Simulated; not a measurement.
# AcS (rocksalt): a single-point run

Aim: a sound single-point run of AcS (rocksalt). The structure is shown as the input types it.

Method: DFT PBE, spin-orbit coupling, plane waves, PAW.

2 further runs of the same task are left out: 2 set aside as unsound or not needed.

### 1 The system as given

The structure is cubic, space group Fm-3m (No. 225). Conventional cell: a = 6.084 Å, b = 6.084 Å, c = 6.084 Å, α = 90.00°, β = 90.00°, γ = 90.00°. Around Ac (site symmetry m-3m) lie 6 S at 3.04 Å. Around S (site symmetry m-3m) lie 6 Ac at 3.04 Å.

Structure file:

```xyz
2
Lattice="0.0000 3.0421 3.0421 3.0421 0.0000 3.0421 3.0421 3.0421 0.0000" Properties=species:S:1:pos:R:3 pbc="T T T"
Ac    3.0421    3.0421    3.0421
S     0.0000    0.0000    0.0000
```

### 2 The run

Input file input.yaml:

```yaml
crystal:
  lattice:
    - [0.0, 3.0420924225, 3.0420924225]
    - [3.0420924225, 0.0, 3.0420924225]
    - [3.0420924225, 3.0420924225, 0.0]
  atoms:
    - { symbol: Ac, position: [0.5, 0.5, 0.5] }
    - { symbol: S, position: [0.0, 0.0, 0.0] }
basis:
  ecutwfc: 600
  ecutrho_ratio: 1
kpoints:
  mp_grid: { grid: [10, 10, 10] }
hamiltonian:
  xc: pbe
scf:
  occupations: { method: gaussian, width: 0.05 }
  max_iter: 50
output:
  forces: true
  stress: true
magnetization:
  noncollinear: true
  spin_orbit: true
```

Started as:

```bash
dft run input.yaml --threads 4 --pin off --max-ram 6144MiB --backend cpu --events-out ev --progress --plain --runs-dir out
```

**Question.** How will this run end, and is anything wrong with its input?

The run converged and reported no error, with warnings (cutoff below recommended). Its log warns: «basis.ecutrho_ratio = 1 (ecutrho = 600 eV) is below the records' recommended 2950 eV»

Look at the input: basis.ecutrho_ratio is 1. The density grid can't hold the products of the orbitals.

To check: set basis.ecutrho_ratio to 5.

Of two timed runs behind this (inputs of 2 atoms), the shorter took 11 s of wall time and the longer 14 s, on 4 threads of Arm Neoverse V1. Among them: PBE single point with spin-orbit coupling, 14 s. The hosts were shared with other jobs. The program was a development build.
